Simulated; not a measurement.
# Sm2F: from a guess to a relaxed structure, part 3 of 3

Where does this trial cell of Sm2F go when cell and atoms are let free?

DFT PBE, scalar-relativistic, plane waves, PAW; 4f electrons in the core of a trivalent norm-conserving potential. Earlier steps stand in the parts before.

## (5) Relaxation on the finer mesh

The end of the coarse run is made exact in the group found at a tolerance of 0.06 Å and reduced to its primitive cell.

input.yaml reads:

```yaml
crystal:
  lattice:
    - [5.5408671196, 0.0, 0.0]
    - [-2.7704335598, 4.7985316845, 0.0]
    - [0.0, 0.0, 3.0864521324]
  atoms:
    - { symbol: Sm, position: [0.3333333333, 0.6666666667, 0.0] }
    - { symbol: Sm, position: [0.6666666667, 0.3333333333, 0.0] }
    - { symbol: F, position: [0.0, 0.0, 0.5] }
basis:
  ecutwfc: 690
kpoints:
  mp_grid: { grid: [12, 12, 16] }
hamiltonian:
  xc: pbe
  pseudopotentials:
    kind: paw
    paw: { Sm: "pseudopotentials/pbe/nc/lanthanide_3plus/Sm.nc.paw" }
scf:
  occupations: { method: gaussian, width: 0.1 }
output:
  forces: true
  stress: true
  eigenvalues: true
  write_density: true
  write_potential: true
  elf: true
  volumetric_format: npy
relax:
  adjacent_minimum: "off"
  f_tol: 0.01
  max_steps: 80
  cell: { stress_tol: 0.05 }
```

On the command line:

```console
$ dft run input.yaml --threads 1 --pin off --max-ram 2560MiB --backend cpu --events-out ev --progress --plain --runs-dir out
```

Standard output:

```text
Warning: RAYON_NUM_THREADS=1 ignored (pool sized by the plan → 1); use --threads N
Sm: read from a norm-conserving record beside PAW files; such a site has no one-centre terms, and under a hybrid no exact exchange with its core (scaled_semilocal), whatever hamiltonian.pseudopotentials.frozen_core_exchange says
Engine: dft, x86_64-unknown-linux-gnu
Pseudopotentials: kind: paw
Pseudopotential: Sm, nc, valence charge 11, recommended cutoff 680.284656 eV (normal), <dir>
Pseudopotential: F, paw, valence charge 7, recommended cutoff 420 eV (normal), F.paw
Functional definition: PBE
  parameter kappa = 0.804
  parameter beta = 0.06672455060314922
  exchange = pbe_x(kappa = kappa, mu = beta*pi^2/3)
  correlation = pbe_c(beta = beta)
Crystal: 3 atoms, lattice volume = 82.063 Å³
Basis set: ecut = 690 eV, 3367 PW (Γ), exchange–correlation on 96×96×54 points (8 copies of the dense FFT grid, shifted against one another)
Bands: 19, of which v1, the nominal top of the filled ones, is band 15 counted from 1 (14 counted from 0)
Symmetry: 24 space group operations
Space group: P6/mmm (ITA 191), of the structure as read, at distance tolerance 4.3e-5 Å
k-points: 171 of 2304
Non-local potential: Sm, projectors of the file, l = 0: 2, l = 1: 2, l = 2: 2, l = 3: 1
Non-local potential: F, projectors of the file, l = 0: 2, l = 1: 2, l = 2: 1
PAW form: soft (Blöchl's): semilocal exchange-correlation on the pseudo side does not see the compensation charge
PAW one-centre angular grid: F, 110 points (default); XC on 64 Gauss nodes
Initial density: superposition of atomic densities (chi_scale 0.1, normalization cell, long waves kept (reshape's long-wave potential 0.08 eV rms))
Initial wavefunctions: pseudopotential atomic-orbital guess
Functional: x = pbe(κ = 0.804, μ = 0.2195149727645171), c = pbe(β = 0.06672455060314922)
SCF iter   1: F=—  HF=-3038.188879 eV  |F-HF|=—  |Δ(HF+E_count)|=         —  Δρ=5.20e-1  dr2=3.69e2  ethr=3.10e-3  ⟨swp⟩=6.2  Hψ=16700  notcnv=0
preconditioner: auto → Kerker (q_TF=auto, 2.294 Å⁻¹)  [metal: Δε(μ)=0.005 eV  Ē_g=4.686 eV  σ=0.100 eV  W_gap=0.03  n_scr=14 (ndim 8)  ℏωp=14.8 eV  f_vac=0.000  D(μ)=3.48/eV (n_scr^D=32)]
SCF iter   2: F=—  HF=-3002.791333 eV  |F-HF|=—  |Δ(HF+E_count)|=    3.54e1  Δρ=3.25e-1  dr2=4.82e1  ethr=3.10e-3  ⟨swp⟩=4.5  Hψ=16794  notcnv=0  defer=36
SCF iter   3: F=—  HF=-2988.814997 eV  |F-HF|=—  |Δ(HF+E_count)|=    1.40e1  Δρ=1.32e-1  dr2=1.03e1  ethr=3.10e-3  ⟨swp⟩=4.1  Hψ=11059  notcnv=0  defer=8
SCF iter   4: F=—  HF=-2986.550027 eV  |F-HF|=—  |Δ(HF+E_count)|=    2.26e0  Δρ=6.02e-2  dr2=3.08e0  ethr=3.10e-3  ⟨swp⟩=4.1  Hψ=8741  notcnv=0  defer=6
SCF iter   5: F=—  HF=-2986.213686 eV  |F-HF|=—  |Δ(HF+E_count)|=   3.36e-1  Δρ=1.46e-2  dr2=1.66e-1  ethr=3.10e-3  ⟨swp⟩=2.4  Hψ=7451  notcnv=0  defer=1
SCF iter   6: F=—  HF=-2986.195814 eV  |F-HF|=—  |Δ(HF+E_count)|=   1.79e-2  Δρ=1.04e-2  dr2=7.82e-2  ethr=5.71e-4  ⟨swp⟩=1.9  Hψ=4883  notcnv=0  defer=4
SCF iter   7: F=—  HF=-2986.181670 eV  |F-HF|=—  |Δ(HF+E_count)|=   1.41e-2  Δρ=2.52e-3  dr2=8.47e-3  ethr=2.70e-4  ⟨swp⟩=2.0  Hψ=4868  notcnv=0  defer=4
SCF iter   8: F=—  HF=-2986.180101 eV  |F-HF|=—  |Δ(HF+E_count)|=   1.57e-3  Δρ=1.89e-3  dr2=5.53e-3  ethr=2.92e-5  ⟨swp⟩=2.0  Hψ=4915  notcnv=0  defer=4
SCF iter   9: F=—  HF=-2986.179177 eV  |F-HF|=—  |Δ(HF+E_count)|=   9.24e-4  Δρ=8.44e-4  dr2=1.23e-3  ethr=1.91e-5  ⟨swp⟩=1.0  Hψ=3246  notcnv=0  defer=4
SCF iter  10: F=—  HF=-2986.178924 eV  |F-HF|=—  |Δ(HF+E_count)|=   2.53e-4  Δρ=6.85e-5  dr2=2.76e-6  ethr=4.24e-6  ⟨swp⟩=2.0  Hψ=4317  notcnv=0  defer=5
SCF iter  11: F=—  HF=-2986.178899 eV  |F-HF|=—  |Δ(HF+E_count)|=   2.50e-5  Δρ=1.63e-5  dr2=2.15e-7  ethr=9.52e-9  ⟨swp⟩=2.4  Hψ=5870  notcnv=0  defer=4
SCF iter  12: F=-2986.178899 eV  HF=-2986.178899 eV  |F-HF|=1.22e-9  |Δ(HF+E_count)|=   2.28e-9  Δρ=3.33e-6  dr2=7.48e-9  ethr=3.45e-10  ⟨swp⟩=12.9  Hψ=30704  notcnv=0
SCF 1 converged in 12 iterations: F = -2986.178899 eV  dr2 = 7.48e-9
relax step   1: F+E_penalty+E_count = -2986.17889917 eV  Δ(F+E_penalty+E_count) = +0.000e0 eV  max|allowed force component| = 1.388e-17 eV/Å  Δτ_max = 0.0000 Å  P = -0.022 GPa  Ω = 82.063 Å³  (12 SCF iters, dr2 threshold 1.00e-7 eV, accepted)
Crystal: 3 atoms, lattice volume = 81.949 Å³
Initial density: handed on by an earlier stage of this run
Initial wavefunctions: those handed on with the density
iter 1 solved again at ethr=2.16e-6 eV; its pass at ethr=3.10e-3 eV (dr2=6.27e-4 eV) is discarded
SCF iter   1: F=—  HF=-2986.179654 eV  |F-HF|=—  |Δ(HF+E_count)|=         —  Δρ=9.04e-4  dr2=9.03e-4  ethr=2.16e-6  ⟨swp⟩=3.0  Hψ=23043  notcnv=0
preconditioner: auto → Kerker (q_TF=auto, 2.295 Å⁻¹)  [metal: Δε(μ)=0.001 eV  Ē_g=3.382 eV  σ=0.100 eV  W_gap=0.01  n_scr=14 (ndim 8)  ℏωp=13.6 eV  f_vac=0.000  D(μ)=6.55/eV (n_scr^D=68)]
SCF iter   2: F=—  HF=-2986.179483 eV  |F-HF|=—  |Δ(HF+E_count)|=   1.71e-4  Δρ=4.27e-4  dr2=2.25e-4  ethr=2.16e-6  ⟨swp⟩=1.0  Hψ=3255  notcnv=0
SCF iter   3: F=—  HF=-2986.179405 eV  |F-HF|=—  |Δ(HF+E_count)|=   7.81e-5  Δρ=6.51e-5  dr2=4.70e-6  ethr=7.76e-7  ⟨swp⟩=2.1  Hψ=5337  notcnv=0
SCF iter   4: F=—  HF=-2986.179405 eV  |F-HF|=—  |Δ(HF+E_count)|=   1.11e-7  Δρ=2.50e-5  dr2=8.38e-7  ethr=1.62e-8  ⟨swp⟩=2.5  Hψ=4799  notcnv=0
iter 5 did not close the SCF: its close was put off for the readings that it lacked (scf_convergence_deferred on its scf_iter line)
SCF iter   5: F=-2986.179405 eV  HF=-2986.179405 eV  |F-HF|=4.35e-9  |Δ(HF+E_count)|=   1.34e-7  Δρ=5.38e-6  dr2=3.51e-8  ethr=2.89e-9  ⟨swp⟩=2.1  Hψ=4513  notcnv=0
SCF iter   6: F=-2986.179405 eV  HF=-2986.179405 eV  |F-HF|=4.19e-10  |Δ(HF+E_count)|=   7.25e-9  Δρ=1.69e-6  dr2=2.15e-9  ethr=1.21e-10  ⟨swp⟩=7.1  Hψ=23283  notcnv=0
SCF 2 converged in 6 iterations: F = -2986.179405 eV  dr2 = 2.15e-9
relax step   2: F+E_penalty+E_count = -2986.17940543 eV  Δ(F+E_penalty+E_count) = -5.063e-4 eV  max|allowed force component| = 3.701e-17 eV/Å  Δτ_max = 0.0000 Å  P = -0.066 GPa  Ω = 81.949 Å³  energy of the carried Pulay correction = +2.191e-6 eV  (6 SCF iters, dr2 threshold 2.73e-7 eV, accepted)
Crystal: 3 atoms, lattice volume = 81.811 Å³
iter 1 solved again at ethr=1.36e-6 eV; its pass at ethr=3.10e-3 eV (dr2=3.94e-4 eV) is discarded
SCF iter   1: F=—  HF=-2986.179572 eV  |F-HF|=—  |Δ(HF+E_count)|=         —  Δρ=5.81e-4  dr2=4.09e-4  ethr=1.36e-6  ⟨swp⟩=2.4  Hψ=20013  notcnv=0
preconditioner: auto → Kerker (q_TF=auto, 2.295 Å⁻¹)  [metal: Δε(μ)=0.002 eV  Ē_g=3.385 eV  σ=0.100 eV  W_gap=0.01  n_scr=14 (ndim 8)  ℏωp=13.6 eV  f_vac=0.000  D(μ)=6.50/eV (n_scr^D=68)]
SCF iter   2: F=—  HF=-2986.179517 eV  |F-HF|=—  |Δ(HF+E_count)|=   5.51e-5  Δρ=1.98e-4  dr2=9.67e-5  ethr=1.36e-6  ⟨swp⟩=1.5  Hψ=3353  notcnv=0
SCF iter   3: F=—  HF=-2986.179470 eV  |F-HF|=—  |Δ(HF+E_count)|=   4.73e-5  Δρ=6.56e-5  dr2=1.63e-5  ethr=3.33e-7  ⟨swp⟩=1.7  Hψ=3437  notcnv=0
SCF iter   4: F=—  HF=-2986.179462 eV  |F-HF|=—  |Δ(HF+E_count)|=   7.90e-6  Δρ=2.69e-5  dr2=1.18e-6  ethr=5.64e-8  ⟨swp⟩=2.2  Hψ=4587  notcnv=0
iter 5 did not close the SCF: its close was put off for the readings that it lacked (scf_convergence_deferred on its scf_iter line)
SCF iter   5: F=-2986.179462 eV  HF=-2986.179462 eV  |F-HF|=3.13e-8  |Δ(HF+E_count)|=   1.13e-7  Δρ=5.57e-6  dr2=3.18e-8  ethr=4.06e-9  ⟨swp⟩=2.2  Hψ=5103  notcnv=0
SCF iter   6: F=-2986.179462 eV  HF=-2986.179462 eV  |F-HF|=2.14e-9  |Δ(HF+E_count)|=   3.52e-8  Δρ=1.39e-6  dr2=2.07e-9  ethr=1.10e-10  ⟨swp⟩=7.2  Hψ=22982  notcnv=0
SCF 3 converged in 6 iterations: F = -2986.179462 eV  dr2 = 2.07e-9
relax step   3: F+E_penalty+E_count = -2986.17946209 eV  Δ(F+E_penalty+E_count) = -5.666e-5 eV  max|allowed force component| = 5.089e-17 eV/Å  Δτ_max = 0.0000 Å  P = -0.021 GPa  Ω = 81.811 Å³  energy of the carried Pulay correction = +4.873e-6 eV  (6 SCF iters, dr2 threshold 5.00e-8 eV, accepted)
Initial wavefunctions: pseudopotential atomic-orbital guess (no wavefunctions were taken with the density)
iter 1 solved again at ethr=9.04e-8 eV; its pass at ethr=3.10e-3 eV (dr2=2.62e-5 eV) is discarded
SCF iter   1: F=—  HF=-2986.179481 eV  |F-HF|=—  |Δ(HF+E_count)|=         —  Δρ=1.29e-5  dr2=4.26e-9  ethr=9.04e-8  ⟨swp⟩=5.1  Hψ=27510  notcnv=0
eigensolver tolerance schedule: the retry pair's looser diagonalisation over-reported the residual by 6156.36 of it (diagonalisation noise at 0.22 of the residual, at the tolerance the schedule requests for it); recorded, not acted on — ethr = c·dr2/N_el stays at c = 1.0e-1
preconditioner: auto → Kerker (q_TF=auto, 2.295 Å⁻¹)  [metal: Δε(μ)=0.002 eV  Ē_g=3.396 eV  σ=0.100 eV  W_gap=0.01  n_scr=14 (ndim 8)  ℏωp=13.6 eV  f_vac=0.000  D(μ)=6.50/eV (n_scr^D=68)]
SCF iter   2: F=—  HF=-2986.179457 eV  |F-HF|=—  |Δ(HF+E_count)|=   2.40e-5  Δρ=6.53e-6  dr2=1.59e-9  ethr=1.47e-11  ⟨swp⟩=4.0  Hψ=8705  notcnv=0
SCF iter   3: F=—  HF=-2986.179458 eV  |F-HF|=—  |Δ(HF+E_count)|=   7.48e-7  Δρ=5.08e-7  dr2=2.69e-10  ethr=5.49e-12  ⟨swp⟩=2.0  Hψ=4855  notcnv=0
SCF iter   4: F=—  HF=-2986.179458 eV  |F-HF|=—  |Δ(HF+E_count)|=   2.17e-9  Δρ=4.39e-7  dr2=6.66e-11  ethr=1.00e-12  ⟨swp⟩=2.0  Hψ=3943  notcnv=0
iter 5 did not close the SCF: its close was put off for the readings that it lacked (scf_convergence_deferred on its scf_iter line)
SCF iter   5: F=-2986.179458 eV  HF=-2986.179458 eV  |F-HF|=4.55e-13  |Δ(HF+E_count)|=   2.42e-9  Δρ=5.73e-8  dr2=3.86e-12  ethr=1.00e-12  ⟨swp⟩=1.9  Hψ=3554  notcnv=0
SCF iter   6: F=-2986.179458 eV  HF=-2986.179458 eV  |F-HF|=1.36e-12  |Δ(HF+E_count)|=    0.00e0  Δρ=2.51e-8  dr2=9.58e-13  ethr=1.00e-12  ⟨swp⟩=5.0  Hψ=15742  notcnv=0
SCF 4 converged in 6 iterations: F = -2986.179458 eV  dr2 = 9.58e-13
relax step   4: F+E_penalty+E_count = -2986.17945791 eV  Δ(F+E_penalty+E_count) = +4.179e-6 eV  max|allowed force component| = 4.472e-17 eV/Å  Δτ_max = 0.0000 Å  P = -0.021 GPa  Ω = 81.811 Å³  stress off target by 2.65e-2 GPa  SCF on the basis re-selected at this cell (its energy is not comparable with the rows above)  (6 SCF iters)
basis re-selected at this cell: Δ(F+E_penalty+E_count) = +4.179e-6 eV, ΔP = -0.000 GPa vs the last step (what re-selecting the basis moved, of the pressure what is left beyond the Pulay correction that the steps carried, after the strain that the cell walked since its last selection, with what the two solves' SCF thresholds leave and, on support functions, any second-order correction that the steps lacked; it is no measure of the basis error at this ecutwfc). This SCF's stress stands 2.65e-2 GPa from its target on what of the cell is left free (relax.cell.stress_tol is 5.00e-2 GPa) and its largest allowed force component is 4.47e-17 eV/Å (relax.f_tol is 1.00e-2 eV/Å): within both
SCF converged after 6 iterations
Free energy (F): -2986.179458 eV
Harris-Foulkes:  -2986.179458 eV  (|F-HF|=1.36e-12)
Internal energy: -2986.146933 eV  (E = F + TS)
E sigma→0 (E₀):  -2986.163196 eV
Entropy (-TS):   -0.032524 eV (-10.841 meV/atom)
Fermi energy:    8.728954 eV
--- Per-component energies (eV) ---
  E_band       = -230.936804
  E_kinetic    = 726.075214
  E_local      = -1577.422926  (includes V_loc(G=0)·N_el)
  E_nonlocal   = 139.179627
  E_hartree    = 510.610052
  E_xc         = -622.387828
  E_vxc        = -475.046873  (∫ρ·V_xc dr)
  E_paw        = -199.615205  (= ΣΔE_a)
  E_vpaw       = -64.942143  (= ΣTr[D̂ρ^β])
  E_aug_tail   = 0.000186  (compensation charges beyond the density's cutoff)
  E_ewald      = -1962.586054
  E_smearing   = -0.032524  (= −TS)
  E_closure    = 0.000000  (closes the sum)
  Σ components = -2986.179458   (vs F -2986.179458, Δ=0.00e0)
--- Forces (eV/Å), atoms counted from 1 ---
  atom   1  Sm     0.00000000    -0.00000000     0.00000000
  atom   2  Sm    -0.00000000     0.00000000     0.00000000
  atom   3  F     -0.00000000     0.00000000     0.00000000
  max |Σ_I F_I| component: 1.85e-17 eV/Å
--- Stress (GPa, compression-positive) ---
       -0.018802       0.000000       0.000000
        0.000000      -0.018802       0.000000
        0.000000       0.000000      -0.026477
  P = ⅓ Tr σ = -0.0214 GPa (-0.214 kbar)
--- Band table (eV; the first three rows and the last of 171) ---
  k-point 0: bands = ["-32.9169", "-32.7100", "-12.9124", "-12.7875", "-12.7875", "-11.8687", "-11.8687", "-11.3356", "-11.1429", "5.0591", "5.0591", "5.8288", "6.2103", "7.8604", "8.4746", "9.7194", "9.7194", "10.3937", "10.3937"]
  k-point 1: bands = ["-32.9100", "-32.7033", "-12.9089", "-12.7787", "-12.7787", "-11.8617", "-11.8617", "-11.4108", "-11.2125", "5.0717", "5.0717", "5.8717", "6.2450", "7.9939", "8.6960", "9.6951", "9.6951", "10.4051", "10.4051"]
  k-point 2: bands = ["-32.8903", "-32.6844", "-12.8991", "-12.7534", "-12.7534", "-11.8417", "-11.8417", "-11.6191", "-11.4063", "5.1076", "5.1076", "5.7978", "6.5375", "8.3858", "9.3426", "9.5808", "9.5808", "10.4379", "10.4379"]
  k-point 170: bands = ["-32.6329", "-32.6329", "-12.9078", "-12.9078", "-12.8069", "-12.6504", "-12.1197", "-12.1197", "-11.5575", "5.0052", "5.3026", "5.3026", "6.9007", "8.7176", "8.7176", "9.2294", "9.8217", "9.8217", "11.3805"]
--- Relaxed structure (3 steps of the walk, 3 accepted, 1 SCFs on fresh bases) ---
  F+E_penalty+E_count = -2986.17945791 eV   max|allowed force component| = 4.472e-17 eV/Å   (the final SCF, on the basis selected at the relaxed cell)
  cell:  # Å, volume = 81.8106 Å³
    - [5.524218666613418, 0.0, 0.0]
    - [-2.762109333306709, 4.784113701347418, 0.0]
    - [0.0, 0.0, 3.0955460157413377]
  atoms:
    - { symbol: Sm, position: [0.33333333333333326, 0.6666666666666665, 0.0] }
    - { symbol: Sm, position: [0.6666666666666665, 0.33333333333333326, 0.0] }
    - { symbol: F, position: [1.0227447995651639e-35, -2.717529344893538e-36, 0.49999999999999994] }
```

It took 6.6 min on 1 thread of AMD EPYC (Zen 3), shared host; peak memory 0.72 GiB.

The steps of the relaxation:

| step | E - E(step 1) (eV/cell) | largest force component (eV/Å) | pressure (GPa) | volume (Å³) |
| --- | --- | --- | --- | --- |
| 1 | 0.0000 | 0.0000 | -0.02 | 82.06 |
| 2 | -0.0005 | 0.0000 | -0.07 | 81.95 |
| 3 | -0.0006 | 0.0000 | -0.02 | 81.81 |
| 4 | -0.0006 | 0.0000 | -0.02 | 81.81 |

Step 1 is the start. Step 4 repeats the geometry before it on a plane-wave basis chosen anew for that cell, so its energy need not be comparable with the rows above.

|  | before | after | change |
| --- | --- | --- | --- |
| a (Å) | 5.541 | 5.524 | -0.3 % |
| b (Å) | 5.541 | 5.524 | -0.3 % |
| c (Å) | 3.086 | 3.096 | +0.3 % |
| volume (Å³/atom) | 27.35 | 27.27 | -0.3 % |
| shortest distance (Å) | 3.086 | 3.096 | +0.3 % |
| space group (0.01 Å) | P6/mmm | P6/mmm | same |

Forces and stress were held to the start's 24 operations: a distortion of lower symmetry was not tested.

Density in a lattice plane of the grid's cell (edges 5.52 and 5.52 Å, at 0.000 of the third edge), which holds Sm.

Ten even steps from '0' (0.03 e/Å³) to '9' (2.38 e/Å³):
```
000000000000000000000000
000000000111110000000000
000000012444310000000000
000000257998521000000000
000012698789621000000000
000026962379520000000000
000159721497310000000000
001269756884100000000000
001269998631000011221100
001245654210001245654210
000112211000013689996210
000000000000148865796210
000000000001379412795100
000000000002597326962000
000000000012698789621000
000000000012589975200000
000000000001344421000000
000000000001111100000000
000000000000000000000000
000000000000000000000000
```
Columns run along the first of these edges and rows up along the second, over one cell in 24 and 20 even steps from the bottom left corner. Atoms in the plane (fractional): Sm at (0.33, 0.67), Sm at (0.67, 0.33).

ELF in the same plane.

Values, 12 rows by 12 columns:
```
0.02 0.02 0.03 0.06 0.15 0.27 0.26 0.14 0.06 0.04 0.02 0.02
0.03 0.03 0.06 0.34 0.73 0.82 0.75 0.32 0.05 0.04 0.03 0.02
0.06 0.06 0.34 0.87 0.67 0.67 0.87 0.34 0.06 0.06 0.04 0.04
0.10 0.15 0.73 0.67 0.01 0.62 0.76 0.15 0.09 0.06 0.05 0.06
0.11 0.27 0.82 0.67 0.62 0.80 0.26 0.11 0.15 0.34 0.32 0.14
0.11 0.26 0.75 0.87 0.76 0.26 0.11 0.26 0.76 0.87 0.75 0.26
0.11 0.14 0.32 0.34 0.15 0.11 0.26 0.80 0.62 0.67 0.82 0.27
0.10 0.06 0.05 0.06 0.09 0.15 0.76 0.62 0.01 0.67 0.73 0.15
0.06 0.04 0.04 0.06 0.06 0.34 0.87 0.67 0.67 0.87 0.34 0.06
0.03 0.02 0.03 0.04 0.05 0.32 0.75 0.82 0.73 0.34 0.06 0.03
0.02 0.02 0.02 0.04 0.06 0.14 0.26 0.27 0.15 0.06 0.03 0.02
0.02 0.02 0.03 0.06 0.10 0.11 0.11 0.11 0.10 0.06 0.03 0.02
```
Columns run along the first of these edges and rows up along the second, over one cell in 12 and 12 even steps from the bottom left corner. Atoms in the plane (fractional): Sm at (0.33, 0.67), Sm at (0.67, 0.33).

Both are smooth fields of the valence electrons: close to the nuclei they are not physical.

The highest ELF values outside the cores: 0.82 in the shell around F, 0.6 Å from F; 0.78 between the atoms, 2.2 Å from Sm.

## (6) Outcome

This closing draws on all 3 parts. Changes of volume or cell count from the first structure of part 1.

```
                                                              quantity                                                                       value
                                symmetry at the end (tolerance 0.05 Å)                                                space group P6/mmm (No. 191)
                                                     conventional cell  a = 5.524 Å, b = 5.524 Å, c = 3.096 Å, α = 90.00°, β = 90.00°, γ = 120.00°
                                                                volume                                                               27.27 Å³/atom
energy over the elements (uncorrected; H, N, O, F and Cl as molecules)                                                               -0.04 eV/atom
                                                       gap on the mesh                                                                none (metal)
```

The space group P6/mmm (No. 191) is kept, and the volume per atom grows by 4.4 % from the first guess. The formation energy of this structure is too near zero to say whether it is bound against the elements. No finished test with a distortion of lower symmetry is shown, so the end may be a saddle point. The runs treat Sm without spin-orbit coupling. The final runs have no spin polarisation, so a magnetic state may lie lower. The lanthanide's 4f electrons sit in the core of its potential, so it is trivalent by construction and shows no f bands or moments.

